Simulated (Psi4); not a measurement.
# UHF/3-21G run of C2H6Ga (SMILES C[Ga]C)

Aim: the vertical ionisation energy of C2H6Ga at UHF/3-21G, from 2 runs. 

The calculation is run with Psi4 1.11.

4 further runs of the same task are left out: 4 that didn't finish.

## (1) The system as given

C2H6Ga has 9 atoms, charge 0, and is taken as a doublet. SMILES: `C[Ga]C`. The coordinates come from a PBE0-D4/def2-TZVP relaxation.

Bond lengths: C1–Ga2 1.998 Å, Ga2–C3 1.998 Å, C1–H4 1.095 Å, C1–H5 1.095 Å, C1–H6 1.089 Å, C3–H7 1.089 Å, C3–H8 1.095 Å, C3–H9 1.095 Å. Some angles: C1–Ga2–C3 118.1°, Ga2–C1–H4 108.6°, Ga2–C1–H5 108.9°, Ga2–C1–H6 113.3°, Ga2–C3–H7 113.3°, Ga2–C3–H8 108.8°, Ga2–C3–H9 108.7°, H4–C1–H5 107.9°, H4–C1–H6 109.0°, H5–C1–H6 109.1°.

## (2) Energy and gradient at UHF/3-21G

c2h6ga.py

```python
import psi4

psi4.set_memory(2200000000)
psi4.set_num_threads(1)
psi4.core.set_output_file('output.dat', False)

m = psi4.geometry("""
0 2
C
Ga 1 1.998082
C 2 1.998068 1 118.10589
H 1 1.094768 2 108.6413 3 60.86243
H 1 1.094592 4 107.87259 2 117.84735
H 1 1.08913 5 109.11293 4 -118.23839
H 3 1.089127 2 113.26288 1 179.59204
H 3 1.09467 7 109.05828 2 121.26341
H 3 1.094706 7 109.02307 8 117.54964
symmetry c1
no_reorient
no_com
""")

options = {'basis': '3-21G', 'reference': 'uhf', 'puream': True, 'e_convergence': 1e-09, 'd_convergence': 1e-08, 'scf_type': 'pk', 'maxiter': 100}
psi4.set_options(options)

energy_value, wavefunction = psi4.gradient('scf', molecule=m, return_wfn=True)
psi4.oeprop(wavefunction, 'LOWDIN_CHARGES', 'DIPOLE', 'MULLIKEN_CHARGES')
print('gradient / Eh bohr^-1')
print(energy_value.np.round(6))
print(f'energy = {wavefunction.energy():.10f} Eh')
```

Started as:

```sh
python c2h6ga.py
```

output.dat:

```text
[...]
  Running in c1 symmetry.
[...]
  Nuclear repulsion =  167.444238893309517
[...]
  Multiplicity = 2
[...]
  Nalpha       = 25
  Nbeta        = 24
[...]
    Number of basis functions: 52
[...]
   @UHF iter   1: -1992.16375350990234   -4.75771e+00   1.47463e-02 ADIIS/DIIS
[...]
   @UHF iter  13: -1992.61440367755858    4.54747e-13   7.77601e-09 DIIS
[...]
   @S^2 Observed:                7.532857340E-01
[...]
    Orbital Energies [Eh]
    ---------------------
    Alpha Occupied:
       1A   -376.413015     2A    -47.942681     3A    -42.201627
       4A    -42.201569     5A    -42.199817     6A    -11.135618
       7A    -11.135612     8A     -6.327377     9A     -4.403255
      10A     -4.401109    11A     -4.396052    12A     -1.085764
      13A     -1.083517    14A     -1.080545    15A     -1.079849
      16A     -1.077072    17A     -0.922527    18A     -0.907344
      19A     -0.545395    20A     -0.540951    21A     -0.533433
      22A     -0.531251    23A     -0.521199    24A     -0.390199
      25A     -0.260855
    Alpha Virtual:
[...]
  @UHF Final Energy: -1992.61440367755858
   => Energetics <=
    Nuclear Repulsion Energy =            167.4442388933095174
    One-Electron Energy =               -3113.8968155378106530
    Two-Electron Energy =                 953.8381729669426932
    Total Energy =                      -1992.6144036775585846
  UHF NO Occupations:
  HONO-2 :   23  A 1.9995487
  HONO-1 :   24  A 1.9989668
[...]
  -Total Gradient:
     Atom            X                  Y                   Z
    ------   -----------------  -----------------  -----------------
       1        0.000085888672     0.001158836485    -0.003374000228
       2       -0.000101539114     0.000052731857     0.000032582689
       3        0.000018044735    -0.002423758528     0.002613728127
       4       -0.004457532339    -0.002434791436     0.001161978230
       5        0.004289644001    -0.002858043487     0.001065025178
       6        0.000159288112     0.005237637018    -0.000757660012
       7        0.000033222726     0.001799426534     0.004982022364
       8        0.004367227375    -0.000295894246    -0.002897127849
       9       -0.004394244169    -0.000236144169    -0.002826548504
[...]
 Multipole Moments:
 ------------------------------------------------------------------------------------
     Multipole            Electronic (a.u.)      Nuclear  (a.u.)        Total (a.u.)
 ------------------------------------------------------------------------------------
 L = 1.  Multiply by 2.5417464519 to convert [e a0] to [Debye]
 Dipole X            :          0.0078731           -0.0083502           -0.0004771
 Dipole Y            :          6.1981639           -6.2595679           -0.0614040
 Dipole Z            :          3.7167051           -3.7535215           -0.0368164
 Magnitude           :                                                    0.0715970
[...]
  Mulliken Charges: (a.u.)
   Center  Symbol    Alpha    Beta     Spin     Total
       1     C     3.56508  3.46106  0.10402 -1.02615
       2    GA    15.50788 14.69240  0.81548  0.79972
       3     C     3.56509  3.46105  0.10405 -1.02614
       4     H     0.39632  0.39756 -0.00124  0.20612
       5     H     0.39689  0.39690 -0.00001  0.20620
       6     H     0.38776  0.39828 -0.01052  0.21396
       7     H     0.38776  0.39828 -0.01052  0.21396
       8     H     0.39671  0.39719 -0.00048  0.20610
       9     H     0.39650  0.39728 -0.00078  0.20621
   Total alpha = 25.00000, Total beta = 24.00000, Total charge = -0.00000
[...]
```

On the terminal:

```text
gradient / Eh bohr^-1
[[ 8.600e-05  1.159e-03 -3.374e-03]
 [-1.020e-04  5.300e-05  3.300e-05]
 [ 1.800e-05 -2.424e-03  2.614e-03]
 [-4.458e-03 -2.435e-03  1.162e-03]
 [ 4.290e-03 -2.858e-03  1.065e-03]
 [ 1.590e-04  5.238e-03 -7.580e-04]
 [ 3.300e-05  1.799e-03  4.982e-03]
 [ 4.367e-03 -2.960e-04 -2.897e-03]
 [-4.394e-03 -2.360e-04 -2.827e-03]]
energy = -1992.6144036776 Eh
```

Run time: 3.6 s. Hardware: 1 thread of Intel Xeon Platinum 8259CL at 2.50GHz (Skylake/Cascade Lake), shared host; peak memory 0.21 GiB.

## (3) The singlet cation, same level

input.json

```json
{
  "schema_name": "qcschema_input",
  "schema_version": 1,
  "molecule": {
    "schema_name": "qcschema_molecule",
    "schema_version": 2,
    "symbols": ["C", "Ga", "C", "H", "H", "H", "H", "H", "H"],
    "geometry": [-2.35577038, 2.19778928, 0.3312312, 0.86290564, 0.7286028, 1.6497498, 2.4074166, -2.15355079, -0.23819998, -3.80645644, 0.72283914, 0.3353508, -2.0644691, 2.79622775, -1.62724317, -3.02864516, 3.80088174, 1.43275255, 4.16113913, -2.82857986, 0.60131085, 2.77672577, -1.55341157, -2.18310611, 1.04713504, -3.7108174, -0.30184595],
    "molecular_charge": 1,
    "molecular_multiplicity": 1,
    "fix_symmetry": "c1",
    "fix_com": true,
    "fix_orientation": true
  },
  "driver": "gradient",
  "model": {
    "method": "scf",
    "basis": "3-21G"
  },
  "keywords": {
    "puream": true,
    "e_convergence": 1e-09,
    "d_convergence": 1e-08,
    "scf_type": "pk"
  }
}
```

Started as:

```sh
psi4 --qcschema input.json -n 1 --memory 2200MB
```

stdout:

```text
[...]
  Running in c1 symmetry.
[...]
  Nuclear repulsion =  167.444230213032398
[...]
  Multiplicity = 1
[...]
  Nalpha       = 24
  Nbeta        = 24
[...]
    Number of basis functions: 52
[...]
   @RHF iter   1: -1992.05967743608539   -4.65364e+00   1.37531e-02 ADIIS/DIIS
[...]
   @RHF iter  10: -1992.37644796890231   -1.59162e-12   4.94703e-09 DIIS
[...]
    Orbital Energies [Eh]
    ---------------------
    Doubly Occupied:
       1A   -376.698258     2A    -48.226358     3A    -42.485609
       4A    -42.485084     5A    -42.483458     6A    -11.356279
       7A    -11.356267     8A     -6.607375     9A     -4.681958
      10A     -4.681559    11A     -4.675643    12A     -1.365368
      13A     -1.365288    14A     -1.359948    15A     -1.357331
      16A     -1.355121    17A     -1.125754    18A     -1.110502
      19A     -0.748400    20A     -0.743654    21A     -0.734057
      22A     -0.733454    23A     -0.716556    24A     -0.585756
[...]
  @RHF Final Energy: -1992.37644796890231
   => Energetics <=
    Nuclear Repulsion Energy =            167.4442302130323981
    One-Electron Energy =               -3101.5632832385317670
    Two-Electron Energy =                 941.7426050565969717
    Total Energy =                      -1992.3764479689025393
[...]
 Multipole Moments:
 ------------------------------------------------------------------------------------
     Multipole            Electronic (a.u.)      Nuclear  (a.u.)        Total (a.u.)
 ------------------------------------------------------------------------------------
 L = 1.  Multiply by 2.5417464519 to convert [e a0] to [Debye]
 Dipole X            :        -25.2567467           26.1453814            0.8886347
 Dipole Y            :        -21.3295744           22.0792575            0.7496831
 Dipole Z            :        -48.2531911           49.9576501            1.7044590
 Magnitude           :                                                    2.0632201
[...]
  -Total Gradient:
     Atom            X                  Y                   Z
    ------   -----------------  -----------------  -----------------
       1       -0.002173405230    -0.016045751780    -0.021708441445
       2        0.025621183268     0.021562000064     0.049574890837
       3       -0.018688438499    -0.001410945528    -0.019498437745
       4       -0.007272532562    -0.001464867838    -0.003680032049
       5       -0.005462849020     0.001828269393    -0.006745891053
       6        0.003541036111     0.003644628102     0.007142885428
       7        0.004145288230     0.002895908233     0.007165093369
       8        0.001416968993    -0.004032063398    -0.007517854533
       9       -0.001127251181    -0.006977177190    -0.004732212620
[...]
```

The result, in JSON:

```text
{
 "driver": "gradient",
 "model": {
  "method": "scf",
  "basis": "3-21G"
 },
 "success": true,
 "return_result": [-0.0021734052304754337, -0.016045751780165304, -0.02170844144504714, 0.025621183267651226, 0.021562000064403203, 0.04957489083697866, -0.01868843849940477, -0.0014109455275912175, -0.01949843774535276, -0.007272532561657219, -0.0014648678379063085, -0.003680032049071403, -0.005462849020351965, 0.00182826939336167, -0.006745891052507447, 0.0035410361107340166, 0.003644628101510644, 0.007142885428177731, 0.004145288230210542, 0.0028959082328489233, 0.007165093368752817, 0.001416968992616216, -0.004032063397842581, -0.007517854533467372, -0.001127251180934291, -0.00697717719033214, -0.004732212620313304],
 "properties": {
  "calcinfo_nbasis": 52,
  "calcinfo_nmo": 52,
  "calcinfo_nalpha": 24,
  "calcinfo_nbeta": 24,
  "calcinfo_natom": 9,
  "nuclear_repulsion_energy": 167.4442302130324,
  "return_energy": -1992.3764479689023,
  "return_gradient": [-0.0021734052304754337, -0.016045751780165304, -0.02170844144504714, 0.025621183267651226, 0.021562000064403203, 0.04957489083697866, -0.01868843849940477, -0.0014109455275912175, -0.01949843774535276, -0.007272532561657219, -0.0014648678379063085, -0.003680032049071403, -0.005462849020351965, 0.00182826939336167, -0.006745891052507447, 0.0035410361107340166, 0.003644628101510644, 0.007142885428177731, 0.004145288230210542, 0.0028959082328489233, 0.007165093368752817, 0.001416968992616216, -0.004032063397842581, -0.007517854533467372, -0.001127251180934291, -0.00697717719033214, -0.004732212620313304],
  "scf_one_electron_energy": -3101.5632832385318,
  "scf_two_electron_energy": 941.742605056597,
  "scf_dipole_moment": [0.8886347095327984, 0.74968310756379, 1.7044590268456616],
  "scf_total_energy": -1992.3764479689023,
  "scf_total_gradient": [-0.0021734052304754337, -0.016045751780165304, -0.02170844144504714, 0.025621183267651226, 0.021562000064403203, 0.04957489083697866, -0.01868843849940477, -0.0014109455275912175, -0.01949843774535276, -0.007272532561657219, -0.0014648678379063085, -0.003680032049071403, -0.005462849020351965, 0.00182826939336167, -0.006745891052507447, 0.0035410361107340166, 0.003644628101510644, 0.007142885428177731, 0.004145288230210542, 0.0028959082328489233, 0.007165093368752817, 0.001416968992616216, -0.004032063397842581, -0.007517854533467372, -0.001127251180934291, -0.00697717719033214, -0.004732212620313304],
  "scf_iterations": 10
 }
}
```

Run time: 3.6 s. Hardware: 1 thread of Intel Xeon Platinum 8259CL at 2.50GHz (Skylake/Cascade Lake), shared host; peak memory 0.21 GiB.

## (4) Outcome

Level: UHF/3-21G.

```
                                          quantity           value
                      doublet C2H6Ga: total energy  -1992.61440 Eh
                     doublet C2H6Ga: dipole moment          0.18 D
doublet C2H6Ga: HOMO energy (highest over α and β)        -7.10 eV
 doublet C2H6Ga: LUMO energy (lowest over α and β)         1.44 eV
                              doublet C2H6Ga: ⟨S²⟩           0.753
          doublet C2H6Ga: largest force on an atom      0.272 eV/Å
                      singlet cation: total energy  -1992.37645 Eh
                       singlet cation: HOMO energy       -15.94 eV
                       singlet cation: LUMO energy        -5.83 eV
                     singlet cation: HOMO–LUMO gap        10.11 eV
          singlet cation: largest force on an atom      3.076 eV/Å
vertical ionisation energy (to the singlet cation)        6.475 eV
```

What this shows: The vertical ionisation energy comes to 6.48 eV (149 kcal/mol). The largest force (doublet C2H6Ga) is 0.27 eV/Å: the shape isn't a stationary point for this species at this level. Only the singlet of the ionised species was computed; a triplet could lie lower. Mulliken charges (doublet C2H6Ga) run from -1.03 on C1 to +0.80 on Ga2.
